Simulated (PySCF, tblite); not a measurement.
# C2H4BrCl3Si: geometry, infrared bands and NMR shifts

Aim: predict the infrared bands and NMR shifts of C2H4BrCl3Si (`ClC[Si@H](Br)C(Cl)Cl`).

Computed with tblite 0.8.0 and PySCF 2.14.0, with density-fitted response routines of our own, on a single molecule in the gas phase. Atoms count from 0, in the outputs and in this text.

## 1. Starting geometry

11 atoms, charge 0, multiplicity 1; geometry from: force field or distance geometry start.

Bonds of the start (Å): Cl0–C1 1.79, C1–Si2 1.87, Si2–Br3 2.27, Si2–C4 1.85, C4–Cl5 1.79, C4–Cl6 1.76, C1–H7 1.10, C1–H8 1.10, Si2–H9 1.47, C4–H10 1.11.

## 2. Geometry optimisation with GFN2-xTB

Job settings and geometry (Å):

```
{"job": {"kind": "relax", "xc": "GFN2-xTB", "basis": "xTB"}, "charge": 0, "multiplicity": 1}
Cl    -1.646400    -1.802600     1.117400
C     -1.217700    -0.936100    -0.386800
Si    -0.314400     0.608000     0.164500
Br    -0.884500     2.407600    -1.094600
C      1.528700     0.412900     0.143200
Cl     2.086800    -0.490100    -1.296100
Cl     1.988400    -0.418200     1.625300
H     -2.145000    -0.580500    -0.868000
H     -0.596200    -1.547200    -1.058900
H     -0.731300     0.903900     1.539600
H      1.936900     1.444900     0.088500
```

On the command line:

```sh
OMP_NUM_THREADS=1 python probes_run.py task.json out
```

The driver reads the jobs from task.json and runs them one after another.

Log:

```text
step      E/eV     max force
  0    -702.15619    1.726
  1    -702.23774    0.810
  2    -702.29729    0.717
  3    -702.33165    0.536
  4    -702.36299    0.584
  5    -702.38253    0.372
  6    -702.39369    0.378
  7    -702.39946    0.209
  8    -702.40285    0.149
  9    -702.40557    0.133
 10    -702.40787    0.161
 11    -702.40982    0.138
 12    -702.41169    0.113
 13    -702.41337    0.119
 14    -702.41467    0.087
 15    -702.41574    0.116
 16    -702.41691    0.121
 17    -702.41834    0.130
 18    -702.41984    0.128
 19    -702.42081    0.088
 20    -702.42128    0.045
 21    -702.42159    0.050
 22    -702.42195    0.067
 23    -702.42236    0.077
 24    -702.42267    0.049
 25    -702.42282    0.038
 26    -702.42293    0.034
 27    -702.42308    0.042
 28    -702.42327    0.049
 29    -702.42346    0.041
 30    -702.42359    0.034
 31    -702.42371    0.030
 32    -702.42387    0.043
 33    -702.42413    0.059
 34    -702.42446    0.064
 35    -702.42480    0.053
 36    -702.42510    0.047
 37    -702.42543    0.060
 38    -702.42591    0.093
 39    -702.42661    0.122
 40    -702.42746    0.122
 41    -702.42832    0.089
 42    -702.42909    0.071
 43    -702.42986    0.074
 44    -702.43075    0.077
 45    -702.43146    0.065
 46    -702.43184    0.046
 47    -702.43211    0.038
 48    -702.43230    0.042
 49    -702.43243    0.049
 50    -702.43256    0.035
 51    -702.43271    0.022
 52    -702.43285    0.029
 53    -702.43293    0.019
 54    -702.43298    0.017
 55    -702.43301    0.014
 56    -702.43305    0.018
 57    -702.43308    0.014
 58    -702.43310    0.012
 59    -702.43312    0.012
 60    -702.43314    0.018
 61    -702.43317    0.026
 62    -702.43323    0.027
 63    -702.43330    0.026
 64    -702.43335    0.016
 65    -702.43338    0.015
 66    -702.43340    0.016
 67    -702.43343    0.017
 68    -702.43346    0.017
 69    -702.43348    0.012
 70    -702.43350    0.012
 71    -702.43351    0.014
 72    -702.43355    0.023
 73    -702.43360    0.033
 74    -702.43367    0.035
 75    -702.43374    0.024
 76    -702.43381    0.024
 77    -702.43388    0.030
 78    -702.43397    0.037
 79    -702.43408    0.034
 80    -702.43418    0.024
 81    -702.43425    0.022
 82    -702.43430    0.021
 83    -702.43439    0.031
 84    -702.43456    0.047
 85    -702.43483    0.063
 86    -702.43509    0.057
 87    -702.43526    0.068
 88    -702.43542    0.023
 89    -702.43547    0.014
 90    -702.43551    0.012
 91    -702.43554    0.012
 92    -702.43556    0.008
```

The steps of the relaxation: (not every step is listed)

```
step  energy from step 0 (eV)  largest force (eV/Å)
   0                   0.0000                1.7258
   1                  -0.0815                0.8097
   2                  -0.1411                0.7173
   3                  -0.1755                0.5363
   4                  -0.2068                0.5844
   5                  -0.2263                0.3716
   6                  -0.2375                0.3776
   7                  -0.2433                0.2095
   8                  -0.2467                0.1487
  15                  -0.2595                0.1162
  22                  -0.2658                0.0674
  29                  -0.2673                0.0406
  36                  -0.2689                0.0466
  43                  -0.2737                0.0743
  50                  -0.2764                0.0351
  57                  -0.2769                0.0144
  64                  -0.2772                0.0164
  71                  -0.2773                0.0137
  78                  -0.2778                0.0366
  85                  -0.2786                0.0631
  87                  -0.2791                0.0685
  88                  -0.2792                0.0232
  89                  -0.2793                0.0142
  90                  -0.2793                0.0123
  91                  -0.2793                0.0118
  92                  -0.2794                0.0083
```

Distances of close pairs at the start and the end, largest changes first:

```csv
bond,before (Å),after (Å),change (Å)
Si2–C4,1.854,1.920,+0.066
Si2–Br3,2.269,2.210,-0.060
C1–Si2,1.872,1.899,+0.027
C4–H10,1.111,1.090,-0.022
C4–Cl6,1.760,1.780,+0.020
C1–H7,1.104,1.088,-0.015
Si2–H9,1.467,1.452,-0.015
C1–H8,1.101,1.089,-0.011
```

The next job starts from the end point, and lists it.

## 3. Vibrational analysis with GFN2-xTB

Job settings and geometry (Å):

```
{"job": {"kind": "ir", "xc": "GFN2-xTB", "basis": "xTB"}, "charge": 0, "multiplicity": 1}
Cl    -1.210997    -2.080115     0.944067
C     -1.275116    -0.874940    -0.380988
Si    -0.384098     0.699708     0.194709
Br    -0.763378     2.275451    -1.307113
C      1.515828     0.425462     0.216591
Cl     2.018117    -0.483430    -1.233613
Cl     1.967979    -0.470627     1.686898
H     -2.325662    -0.696878    -0.602279
H     -0.809243    -1.329665    -1.254390
H     -0.822091     1.188740     1.490227
H      2.094085     1.348964     0.219926
```

Log:

```text
mode    cm-1     km/mol
  1      18.5      0.46
  2      40.5      2.96
  3      70.8      4.70
  4      91.5     13.85
  5     128.9      2.92
  6     154.8      8.42
  7     175.1      4.08
  8     234.6     25.01
  9     298.2      6.01
 10     449.9     12.93
 11     570.2      8.83
 12     616.7     41.92
 13     632.2    270.81
 14     673.3     10.80
 15     682.2     87.37
 16     742.9     78.74
 17     763.3    106.89
 18     802.7    109.61
 19    1072.0      9.60
 20    1129.7     19.84
 21    1152.8     37.90
 22    1183.1      5.27
 23    1411.0     21.60
 24    2360.4    167.77
 25    2943.7      5.15
 26    2975.1      4.82
 27    2986.9      4.78
```

Hardware: 1 thread of Arm Neoverse N1, shared host.

The strongest bands and the atoms that carry them (share of the mass-weighted mode):

| cm⁻¹ | km/mol | atoms |
| --- | --- | --- |
| 617 | 41.9 | C4 32 %, H9 31 % |
| 632 | 270.8 | H9 79 % |
| 682 | 87.4 | C1 35 %, C4 19 %, H9 13 %, Cl0 12 % |
| 743 | 78.7 | H8 25 %, H7 25 %, C1 21 %, H9 16 % |
| 763 | 106.9 | C1 41 %, C4 20 %, Si2 12 % |
| 803 | 109.6 | C4 40 %, Si2 26 %, C1 15 % |
| 1153 | 37.9 | H10 94 % |
| 2360 | 167.8 | H9 97 % |

## 4. NMR shieldings: PBE0/pcSseg-1

Settings changed since step 3:

```diff
@@ -1,2 +1,2 @@
-{"job": {"kind": "ir", "xc": "GFN2-xTB", "basis": "xTB"}, "charge": 0, "multiplicity": 1}
+{"job": {"kind": "nmr", "xc": "PBE0", "basis": "pcSseg-1"}, "charge": 0, "multiplicity": 1}
 Cl    -1.210997    -2.080115     0.944067
```

Level: GIAO PBE0/pcSseg-1 NMR shielding, non-relativistic, gas phase.

Log:

```text
coarse grid: 52944 points
cycle   1  E = -4321.5454924665  dE = -5.397e-01  |g| = 7.762e-01  |ddm| = 3.303e+00
cycle   2  E = -4321.5066307867  dE =  3.886e-02  |g| = 6.568e-01  |ddm| = 1.065e+00
cycle   3  E = -4321.5805362674  dE = -7.391e-02  |g| = 2.650e-01  |ddm| = 8.360e-01
cycle   4  E = -4321.5979610062  dE = -1.742e-02  |g| = 4.896e-02  |ddm| = 2.569e-01
cycle   5  E = -4321.5983389673  dE = -3.780e-04  |g| = 7.387e-03  |ddm| = 4.425e-02
cycle   6  E = -4321.5983513607  dE = -1.239e-05  |g| = 2.593e-03  |ddm| = 1.121e-02
cycle   7  E = -4321.5983528710  dE = -1.510e-06  |g| = 9.193e-04  |ddm| = 3.032e-03
final grid: 104144 points
cycle   8  E = -4321.5983992500  dE =  1.749e-07  |g| = 1.318e-03  |ddm| = 2.464e-03
cycle   9  E = -4321.5983987884  dE =  4.615e-07  |g| = 1.897e-03  |ddm| = 2.872e-03
cycle  10  E = -4321.5983996740  dE = -8.855e-07  |g| = 7.917e-05  |ddm| = 1.666e-03
cycle  11  E = -4321.5983996752  dE = -1.268e-09  |g| = 7.897e-06  |ddm| = 8.989e-05
cycle  12  E = -4321.5983996752  dE = -6.366e-12  |g| = 1.755e-06  |ddm| = 9.438e-06
converged SCF energy = -4321.5983996752

GIAO shielding tensors (ppm)
atom      isotropic    diamagn.    paramagn.     s11        s22        s33       span
  0 Cl     913.877    1145.079    -231.202    815.445    841.877   1084.310    268.865
  1 C      155.021     251.068     -96.047    130.966    139.820    194.277     63.310
  2 Si     351.962     875.102    -523.140    333.262    360.148    362.475     29.213
  3 Br    2641.902    3124.378    -482.476   2469.415   2619.419   2836.873    367.457
  4 C      112.348     249.782    -137.434     69.362    129.809    137.873     68.511
  5 Cl     744.684    1145.896    -401.213    462.466    743.457   1028.129    565.663
  6 Cl     711.826    1145.151    -433.325    424.999    719.177    991.303    566.304
  7 H       28.544      27.972       0.572     21.383     29.127     35.123     13.740
  8 H       27.796      28.537      -0.742     24.273     26.961     32.153      7.880
  9 H       26.411      26.403       0.009     22.161     25.568     31.505      9.344
 10 H       26.002      28.349      -2.347     21.460     26.150     30.394      8.934
```

Run time: 60 s. Hardware: 1 thread of Arm Neoverse N1, shared host; peak memory 1 GiB.

The references, computed at this level on geometries of the same kind, shield at (ppm): ¹H TMS 31.72, ¹³C TMS 186.9, ²⁹Si TMS 349.2, ³⁵Cl HCl 950, ⁷⁹Br HBr 2622. Their shielding less the atom's gives the shift. The references are single molecules in the gas phase.

```csv
atoms,environment,σ (ppm),δ (ppm),δ scaled to CDCl3
C4,sp3 CH bonded to 2 Cl and Si,112.3,74.6,70.9
C1,sp3 CH2 bonded to Cl and Si,155.0,31.9,29.2
H10,hydrogen on an sp3 CH bonded to 2 Cl and Si,26.00,5.72,5.49
H9,"hydrogen on a silicon bonded to 2 C, Br",26.41,5.31,–
H8,hydrogen on an sp3 CH2 bonded to Cl and Si,27.80,3.92,3.80
H7,hydrogen on an sp3 CH2 bonded to Cl and Si,28.54,3.17,3.10
Cl6,chlorine bonded to C,712,238,–
Cl5,chlorine bonded to C,745,205,–
Cl0,chlorine bonded to C,914,36,–
Si2,"silicon bonded to 2 C, Br, H",352.0,-2.8,–
Br3,bromine bonded to Si,2642,-20,–
```

The scaled column applies a straight-line fit of computed shieldings to shifts measured in CDCl3, with any fitted terms for Cl, Br or S neighbours (root-mean-square error 0.16 ppm for H, 1.9 ppm for C).

The run also stored atomic charges by several schemes (e):

| atoms | Mulliken | IAO | Hirshfeld | ESP fit |
| --- | --- | --- | --- | --- |
| Cl0 | -0.15 | -0.08 | -0.06 | -0.06 |
| C1 | -0.50 | -0.53 | -0.13 | -0.50 |
| Si2 | 0.97 | 0.88 | 0.33 | 0.33 |
| Br3 | -0.35 | -0.25 | -0.09 | -0.11 |
| C4 | -0.46 | -0.38 | -0.06 | -0.58 |
| Cl5 | -0.06 | -0.06 | -0.03 | 0.02 |
| Cl6 | -0.06 | -0.05 | -0.04 | 0.04 |

Mayer bond orders: Cl0–C1 0.96, C1–Si2 0.89, Si2–Br3 0.94, Si2–C4 0.75, C4–Cl5 0.99, C4–Cl6 1.00.

## 5. Outcome

```
                                 quantity                       value
strongest single infrared mode (GFN2-xTB)        632 cm⁻¹, 271 km/mol
             zero-point energy (GFN2-xTB)               34.8 kcal/mol
   ¹³C shifts against TMS (PBE0/pcSseg-1)              74.6, 31.9 ppm
    ¹H shifts against TMS (PBE0/pcSseg-1)  5.72, 5.31, 3.92, 3.17 ppm
  ³⁵Cl shifts against HCl (PBE0/pcSseg-1)            238, 205, 36 ppm
  ²⁹Si shifts against TMS (PBE0/pcSseg-1)                    -2.8 ppm
  ⁷⁹Br shifts against HBr (PBE0/pcSseg-1)                     -20 ppm
```

**Reading.** Over 92 steps the energy fell by 0.279 eV; of the close pairs, Si2–C4 changed most, 1.854 to 1.920 Å. All 27 modes are real, so the xTB geometry is a minimum. The strongest single mode, at 632 cm⁻¹, moves mainly H9. Unscaled tight-binding wavenumbers are off by several per cent, some by more. Its intensities can rank the bands wrongly. C4 stands next to heavy halogen, whose spin-orbit shielding this run leaves out, so the computed shift lies too far downfield, most of all for carbon beside Br or I. H10 (hydrogen on an sp3 CH bonded to 2 Cl and Si) lies farthest downfield among hydrogen, at 5.72 ppm; its carbon carries Cl, hence the downfield position. Spin-orbit coupling is left out, which matters for shieldings and couplings at and beside the heavy atoms.
